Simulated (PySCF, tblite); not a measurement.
# AlClFH₄NO₃Si, a small molecule taken as a stand-in for a surface group (Si site with back bonds F, O[Al](O)O, N): NMR shifts, core binding energies and electronic excitations, part 2 of 2

tblite 0.8.0 and PySCF 2.14.0. Atoms count from 0, parts from 1. The steps go on from the part before.

### 5 Core-electron binding energies: SCAN, X2C

The job: settings as JSON, then the geometry in Å.

```
{"job": {"kind": "xps", "holes": 5}, "charge": 0, "multiplicity": 1}
Si     1.102063    -1.221577    -0.186349
F      1.366996    -2.306571     0.969071
O      1.501339     0.291306     0.160020
Al    -0.156722     1.020449     0.200260
O     -0.696387     1.784760    -1.228224
O     -0.717481     1.547246     1.725538
N     -0.675056    -0.943089    -0.234688
Cl     1.796946    -1.997072    -1.928274
H     -0.939379     2.710093    -1.265801
H     -0.179828     1.551376     2.518113
H     -1.235930    -1.470381     0.435497
H     -1.127912    -0.994692    -1.148706
```

Level: delta-SCF UKS SCAN, pcX-2 on the ionised atom, pcseg-1 elsewhere, spin-free X2C.

Log:

```text
ground state, core basis on atom 0 (Si), 186 functions
  cycle   1  E = -1377.22678561  |g| = 1.39e+00
  cycle   2  E = -1376.20034334  |g| = 2.66e+00
  cycle   3  E = -1377.57478425  |g| = 2.76e-01
  cycle   4  E = -1377.58723544  |g| = 1.51e-01
  cycle   5  E = -1377.59124606  |g| = 4.21e-02
  cycle   6  E = -1377.59160642  |g| = 1.16e-02
  cycle   7  E = -1377.59162904  |g| = 4.17e-03
  cycle   8  E = -1377.59163377  |g| = 8.53e-04
  cycle   9  E = -1377.59163678  |g| = 4.24e-04
  E(ground) = -1377.62804367 Eh
hole in Si 2p of atom 0
  cycle   1  E = -1373.22508876  |g| = 1.25e+00
  cycle   2  E = -1371.00163189  |g| = 2.05e+00
  cycle   3  E = -1373.20311039  |g| = 8.85e-01
  cycle   4  E = -1373.52074372  |g| = 1.92e-01
  cycle   5  E = -1373.53329463  |g| = 1.52e-01
  cycle   6  E = -1373.54113886  |g| = 5.41e-02
  cycle   7  E = -1373.54201541  |g| = 1.88e-02
  cycle   8  E = -1373.54214506  |g| = 5.65e-03
  cycle   9  E = -1373.54215984  |g| = 1.69e-03
  cycle  10  E = -1373.54216068  |g| = 1.05e-03
  cycle  11  E = -1373.54216307  |g| = 2.24e-04
  E(ion) = -1373.58863678 Eh   <S^2> = 0.7513   hole on atom = 1.003   binding energy = 109.918 eV
  2p3/2 = 109.739 eV   2p1/2 = 110.365 eV
ground state, core basis on atom 1 (F), 175 functions
  cycle   1  E = -1377.51511666  |g| = 1.26e-01
  cycle   2  E = -1377.51407887  |g| = 1.01e-01
  cycle   3  E = -1377.51485086  |g| = 7.20e-02
  cycle   4  E = -1377.51562043  |g| = 1.18e-02
  cycle   5  E = -1377.51565137  |g| = 2.36e-03
  cycle   6  E = -1377.51565025  |g| = 5.96e-04
  cycle   7  E = -1377.51565109  |g| = 8.29e-05
  E(ground) = -1377.59795077 Eh
hole in F 1s of atom 1
  cycle   1  E = -1351.13795217  |g| = 2.58e+00
  cycle   2  E = -1349.33777502  |g| = 2.51e+00
  cycle   3  E = -1351.28586546  |g| = 1.29e+00
  cycle   4  E = -1352.00307160  |g| = 2.62e-01
  cycle   5  E = -1352.01912916  |g| = 1.74e-01
  cycle   6  E = -1352.02874700  |g| = 8.59e-02
  cycle   7  E = -1352.03139583  |g| = 2.74e-02
  cycle   8  E = -1352.03166591  |g| = 8.89e-03
  cycle   9  E = -1352.03169671  |g| = 2.78e-03
  cycle  10  E = -1352.03169980  |g| = 8.07e-04
  cycle  11  E = -1352.03170048  |g| = 4.78e-04
  E(ion) = -1352.11985163 Eh   <S^2> = 0.7567   hole on atom = 1.000   binding energy = 693.294 eV
ground state, core basis on atom 2 (O), 175 functions
  cycle   1  E = -1377.50309482  |g| = 1.66e-01
  cycle   2  E = -1377.49455444  |g| = 2.65e-01
  cycle   3  E = -1377.50590291  |g| = 3.99e-02
  cycle   4  E = -1377.50602268  |g| = 3.04e-02
  cycle   5  E = -1377.50617758  |g| = 2.41e-03
  cycle   6  E = -1377.50618174  |g| = 5.59e-04
  cycle   7  E = -1377.50617670  |g| = 1.36e-04
  E(ground) = -1377.58133380 Eh
hole in O 1s of atom 2
  cycle   1  E = -1356.90891687  |g| = 2.23e+00
  cycle   2  E = -1356.42095775  |g| = 2.23e+00
  cycle   3  E = -1357.66270668  |g| = 4.75e-01
  cycle   4  E = -1357.68797855  |g| = 3.69e-01
  cycle   5  E = -1357.74049569  |g| = 6.65e-02
  cycle   6  E = -1357.74166786  |g| = 3.44e-02
  cycle   7  E = -1357.74223228  |g| = 6.72e-03
  cycle   8  E = -1357.74224257  |g| = 4.60e-03
  cycle   9  E = -1357.74225237  |g| = 1.27e-03
  cycle  10  E = -1357.74225085  |g| = 3.77e-04
  E(ion) = -1357.81803994 Eh   <S^2> = 0.7626   hole on atom = 1.000   binding energy = 537.787 eV
ground state, core basis on atom 6 (N), 175 functions
  cycle   1  E = -1377.48367322  |g| = 1.40e-01
  cycle   2  E = -1377.47529374  |g| = 2.40e-01
  cycle   3  E = -1377.48616522  |g| = 2.69e-02
  cycle   4  E = -1377.48628490  |g| = 1.30e-02
  cycle   5  E = -1377.48631041  |g| = 1.80e-03
  cycle   6  E = -1377.48631162  |g| = 5.09e-04
  cycle   7  E = -1377.48631178  |g| = 1.40e-04
  E(ground) = -1377.56232018 Eh
hole in N 1s of atom 6
  cycle   1  E = -1361.83802555  |g| = 1.86e+00
  cycle   2  E = -1359.68769639  |g| = 2.68e+00
  cycle   3  E = -1362.26999712  |g| = 7.97e-01
  cycle   4  E = -1362.44714211  |g| = 4.92e-01
  cycle   5  E = -1362.53234151  |g| = 9.13e-02
  cycle   6  E = -1362.53472383  |g| = 4.76e-02
  cycle   7  E = -1362.53563306  |g| = 1.49e-02
  cycle   8  E = -1362.53570418  |g| = 7.33e-03
  cycle   9  E = -1362.53572955  |g| = 2.62e-03
  cycle  10  E = -1362.53573037  |g| = 1.49e-03
  cycle  11  E = -1362.53573096  |g| = 6.32e-04
  cycle  12  E = -1362.53573163  |g| = 1.22e-04
  E(ion) = -1362.61055237 Eh   <S^2> = 0.7649   hole on atom = 1.000   binding energy = 406.858 eV
ground state, core basis on atom 7 (Cl), 186 functions
  cycle   1  E = -1377.65700979  |g| = 4.85e-01
  cycle   2  E = -1377.65705464  |g| = 5.14e-02
  cycle   3  E = -1377.65679465  |g| = 5.52e-02
  cycle   4  E = -1377.65749283  |g| = 9.58e-03
  cycle   5  E = -1377.65750625  |g| = 3.05e-03
  cycle   6  E = -1377.65750804  |g| = 8.69e-04
  cycle   7  E = -1377.65750801  |g| = 1.91e-04
  E(ground) = -1377.71925254 Eh
hole in Cl 2p of atom 7
  cycle   1  E = -1369.56515816  |g| = 1.70e+00
  cycle   2  E = -1367.63996021  |g| = 1.84e+00
  cycle   3  E = -1369.39385949  |g| = 1.18e+00
  cycle   4  E = -1369.96310786  |g| = 3.01e-01
  cycle   5  E = -1370.01307440  |g| = 1.64e-01
  cycle   6  E = -1370.02121354  |g| = 8.21e-02
  cycle   7  E = -1370.02355663  |g| = 2.84e-02
  cycle   8  E = -1370.02381523  |g| = 1.22e-02
  cycle   9  E = -1370.02387144  |g| = 2.31e-03
  cycle  10  E = -1370.02387684  |g| = 1.05e-03
  cycle  11  E = -1370.02387647  |g| = 3.53e-04
  E(ion) = -1370.09452384 Eh   <S^2> = 0.7518   hole on atom = 1.001   binding energy = 207.479 eV
  2p3/2 = 206.889 eV   2p1/2 = 208.543 eV
```

It took 50 s on 1 thread of Arm Neoverse V1, shared host; peak memory 0.65 GiB.

Binding energies by hole, beside the orbital energy of the ground state; the difference holds orbital relaxation and, for a density functional, its self-interaction error:

| hole | stands for | environment | ΔSCF (eV; 2p as the shell's mean) | −ε (eV) | ⟨S²⟩ |
| --- | --- | --- | --- | --- | --- |
| Si2p on Si0 | Si0 |  | 109.95 | 99.0 | 0.751 |
| F1s on F1 | F1 | fluorine bonded to Si | 693.29 | 667.3 | 0.757 |
| O1s on O2 | O2 | oxygen bonded to Al, Si | 537.79 | 516.4 | 0.763 |
| N1s on N6 | N6 | nitrogen bonded to Al, Si, 2 H | 406.86 | 387.7 | 0.765 |
| Cl2p on Cl7 | Cl7 | chlorine bonded to Si | 207.44 | 194.2 | 0.752 |

With the spin-orbit splitting: Si0 2p3/2 109.74, 2p1/2 110.37 eV; Cl7 2p3/2 206.89, 2p1/2 208.54 eV. The table gives each 2p level as the mean over the whole 2p shell (two parts 2p3/2, one part 2p1/2), which differs a little from the single hole in the log.

### 6 Excited states and response: CAM-B3LYP/def2-SVPD

Settings changed since step 5:

```diff
@@ -1,2 +1,2 @@
-{"job": {"kind": "xps", "holes": 5}, "charge": 0, "multiplicity": 1}
+{"job": {"kind": "uv", "xc": "CAM-B3LYP", "basis": "def2-SVPD", "nstates": 6, "ntriplets": 2, "ip": true}, "charge": 0, "multiplicity": 1}
 Si     1.102063    -1.221577    -0.186349
```

Method: TDDFT CAM-B3LYP/def2-SVPD, vertical, gas phase, core orbitals frozen in the response.

Log:

```text
coarse grid: 12760 points
cycle   1  E = -1374.0112425527  dE =  1.063e+00  |g| = 1.344e+00  |ddm| = 5.416e+00
cycle   2  E = -1373.7199987640  dE =  2.912e-01  |g| = 1.869e+00  |ddm| = 5.294e+00
cycle   3  E = -1374.3616982480  dE = -6.417e-01  |g| = 1.121e-01  |ddm| = 2.922e+00
cycle   4  E = -1374.3634548812  dE = -1.757e-03  |g| = 6.848e-02  |ddm| = 2.406e-01
cycle   5  E = -1374.3643156371  dE = -8.608e-04  |g| = 1.472e-02  |ddm| = 1.015e-01
cycle   6  E = -1374.3643536723  dE = -3.804e-05  |g| = 4.668e-03  |ddm| = 2.530e-02
cycle   7  E = -1374.3643581381  dE = -4.466e-06  |g| = 1.132e-03  |ddm| = 8.390e-03
final grid: 113272 points
cycle   8  E = -1374.5463364593  dE = -2.784e-05  |g| = 3.549e-03  |ddm| = 4.362e-02
cycle   9  E = -1374.5463359518  dE =  5.075e-07  |g| = 4.037e-03  |ddm| = 8.796e-03
cycle  10  E = -1374.5463392871  dE = -3.335e-06  |g| = 2.867e-04  |ddm| = 4.438e-03
cycle  11  E = -1374.5463393001  dE = -1.299e-08  |g| = 2.016e-04  |ddm| = 7.041e-04
cycle  12  E = -1374.5463393080  dE = -7.940e-09  |g| = 3.814e-05  |ddm| = 2.661e-04
cycle  13  E = -1374.5463393084  dE = -3.108e-10  |g| = 1.035e-05  |ddm| = 7.119e-05
converged SCF energy = -1374.5463393084

Static polarisability (au): isotropic 72.350, principal 64.163 68.827 84.060

Singlet excitations
state   eV       nm        f      main configurations
  1   7.2583    170.8   0.05781   H->L 0.75, H->L+1 0.09
  2   7.3215    169.3   0.02020   H-1->L 0.71, H-1->L+1 0.12
  3   7.7510    160.0   0.08854   H-2->L 0.77
  4   8.0769    153.5   0.05844   H-3->L 0.68
  5   8.2063    151.1   0.02241   H-4->L 0.56, H-2->L+1 0.11
  6   8.2530    150.2   0.02212   H-5->L 0.43, H->L+1 0.17, H-1->L+3 0.10

Triplet excitations (Tamm-Dancoff, eV): 6.9461 7.0146
Vertical ionisation energy (delta-SCF) = 11.1660 eV
Vertical electron affinity (delta-SCF) = -0.5170 eV
```

Wall time 6.6 min (1 thread of Arm Neoverse V1, shared host); peak memory 1.2 GiB.

Frontier orbitals and where they lie:

| orbital | eV | atoms |
| --- | --- | --- |
| HOMO−3 | -11.13 | O4 57 %, Cl7 9 %, O5 8 % |
| HOMO−2 | -10.74 | O5 41 %, O2 24 %, Cl7 12 % |
| HOMO−1 | -10.39 | O5 54 %, O4 31 %, Al3 6 % |
| HOMO | -10.26 | O4 51 %, O5 23 %, O2 8 % |
| LUMO | -0.03 | Al3 40 %, Si0 14 %, Cl7 9 % |
| LUMO+1 | 1.02 | Cl7 20 %, Al3 18 %, Si0 15 % |
| LUMO+2 | 1.36 | Cl7 26 %, H10 13 %, H11 11 % |

With each of the 6 states as a Gaussian band of 0.4 eV half-width at 1/e, the curve within the window shown has maxima at 157 nm (ε 6,300) L/(mol cm). Beyond the last state computed it falls off for lack of states. The curve at chosen wavelengths:

```csv
nm,ε (L/mol/cm)
145,1577
147,2622
148,3202
150,4347
152,5302
153,5665
155,6128
156,6232
158,6226
160,6009
161,5852
163,5498
165,5137
166,4960
168,4593
170,4172
171,3930
173,3377
175,2758
176,2440
178,1828
179,1547
181,1061
183,686
184,541
186,322
```

Ground-state properties from the same run:

| property | computed |
| --- | --- |
| dipole moment (D) | 2.31 |
| polarisability (Å³) | 10.72 |
| HOMO–LUMO gap (eV) | 10.24 |
| −ε(HOMO) (eV) | 10.26 |

### 7 Outcome

What follows sums up all 2 parts.

| quantity | value |
| --- | --- |
| point group | C1 |
| rotational constants (main isotopes) | 2.14, 0.81, 0.68 GHz |
| ¹H shifts against TMS (PBE0/pcSseg-1) | 2.07, 1.99, 0.96, 0.84 ppm |
| ²⁹Si shifts against TMS (PBE0/pcSseg-1) | -44.3 ppm |
| ¹⁹F shifts against CFCl3 (PBE0/pcSseg-1) | -118.0 ppm |
| ¹⁷O shifts against H2O (PBE0/pcSseg-1) | 156.7, 12.1, 10.4 ppm |
| ²⁷Al shifts against AlH4- (PBE0/pcSseg-1) | -6.0 ppm |
| ¹⁵N shifts against NH3 (PBE0/pcSseg-1) | 52.2 ppm |
| Si2p binding energies, SCAN/pcX-2 | Si0 109.95 eV |
| F1s binding energies, SCAN/pcX-2 | F1 693.29 eV |
| O1s binding energies, SCAN/pcX-2 (standing for 1 of 3 atoms) | O2 537.79 eV |
| N1s binding energies, SCAN/pcX-2 | N6 406.86 eV |
| Cl2p binding energies, SCAN/pcX-2 | Cl7 207.44 eV |
| lowest singlet (CAM-B3LYP/def2-SVPD) | 7.26 eV (171 nm), f = 0.058 |
| brightest single state of those computed | state 3, 7.75 eV, f = 0.089 |
| lowest triplet | 6.95 eV |
| vertical ionisation energy (ΔSCF) | 11.17 eV |
| vertical electron affinity (ΔSCF) | -0.52 eV (unbound: the value hangs on the basis) |

On relaxing, metal atoms bound new neighbours (Al3–N6). The start of the PBE0/def2-SVP relaxation was shaken at random by about 0.01 Å, so part of the energy gained, and of the first lengths quoted, undoes that. Over 19 steps the energy fell by 0.391 eV; of the close pairs, Al3–O4 changed most, 1.648 to 1.708 Å (PBE0/def2-SVP). No frequency check was run at this level, so the end point may be a saddle. At PBE0/pcSseg-1: Shielding is most anisotropic at Cl7 (span 257 ppm, paramagnetic term -257 ppm). The first singlet state (HOMO→LUMO 0.75, HOMO→LUMO+1 0.09) lies at 7.26 eV and is bright; of the 6 states computed, the strongest absorption comes from state 3 at 7.75 eV. The lowest triplet lies 0.31 eV below the lowest singlet (triplets in Tamm-Dancoff, singlets in full TDDFT). The orbital energy would give 10.26 eV for ionisation, ΔSCF gives 11.17 eV. A capped cluster stands for the solid here, so long-range fields and strain are missing, and bands or shifts of the capping hydrogens have no counterpart in it.
